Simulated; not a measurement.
# C2H4BNO: the cost of one run

All numbers are computed with an electronic-structure code through its Python package. The levels of theory stand in the script.

### 1 Starting point

Bond lengths: B1–C2 1.556 Å, C2–O3 1.270 Å, C2–N4 1.403 Å, N4–C5 1.346 Å, B1–H6 1.219 Å, B1–H7 1.175 Å, C5–H8 1.049 Å, C5–H9 1.141 Å. Angles: B1–C2–O3 119.0°, B1–C2–N4 118.0°, O3–C2–N4 122.9°, C2–B1–H6 119.3°, C2–B1–H7 122.3°, H6–B1–H7 117.8°, C2–N4–C5 121.0°, N4–C5–H8 121.2°, N4–C5–H9 117.7°, H8–C5–H9 120.9°.

No structure file is read: the coordinates are typed or built in the script.

### 2 Script

Contents of c2h4bno_disp.py:

```python
'''Size of D3 and D4 in C2H4BNO.'''

import dft as az

BASIS = 'def2-SVP'

geometry_ang = [
    ('B', [1.1777, 0.9731, -1.1212]),
    ('C', [0.2107, -0.0802, -0.5071]),
    ('O', [-0.0527, -1.1323, -1.167]),
    ('N', [-0.2715, 0.1447, 0.7914]),
    ('C', [-1.1139, -0.7255, 1.3779]),
    ('H', [1.3568, 2.0287, -0.539]),
    ('H', [1.6255, 0.8607, -2.2016]),
    ('H', [-1.3466, -1.6438, 0.928]),
    ('H', [-1.4976, -0.4716, 2.4215]),
]
c2h4bno = az.Crystal.molecule()
for symbol, xyz in geometry_ang:
    c2h4bno = c2h4bno.atom(symbol, xyz)

model = c2h4bno.calculation().basis(gaussian=BASIS)
for name in ['b3lyp', 'blyp']:
    for correction in ('d3bj', 'd4'):
        summary = model.functional(name, dispersion=correction).run(threads=1).report
        print(f'{name:8s} {correction:5s} total {summary["free_energy_ev"]:.5f} eV, of which dispersion {1000 * summary["dispersion"]["energy"]["ev"]:.2f} meV')
```

### 3 The input behind the calls

The package turns the script's settings into the engine's input (first run):

```yaml
crystal:
  periodic: [false, false, false]
  atoms:
    - { symbol: B, position_ang: [1.1777, 0.9731, -1.1212] }
    - { symbol: C, position_ang: [0.2107, -0.0802, -0.5071] }
    - { symbol: O, position_ang: [-0.0527, -1.1323, -1.167] }
    - { symbol: "N", position_ang: [-0.2715, 0.1447, 0.7914] }
    - { symbol: C, position_ang: [-1.1139, -0.7255, 1.3779] }
    - { symbol: H, position_ang: [1.3568, 2.0287, -0.539] }
    - { symbol: H, position_ang: [1.6255, 0.8607, -2.2016] }
    - { symbol: H, position_ang: [-1.3466, -1.6438, 0.928] }
    - { symbol: H, position_ang: [-1.4976, -0.4716, 2.4215] }
basis:
  gaussian:
    orbitals: def2-SVP
hamiltonian:
  xc: b3lyp
  dispersion: d3bj
```

### 4 Launch

Started as:

```sh
python c2h4bno_disp.py
```

Q: Estimate wall time and peak memory on 1 thread of Arm Neoverse V1, shared host.

About 10 s, with a peak of 0.22 GiB.
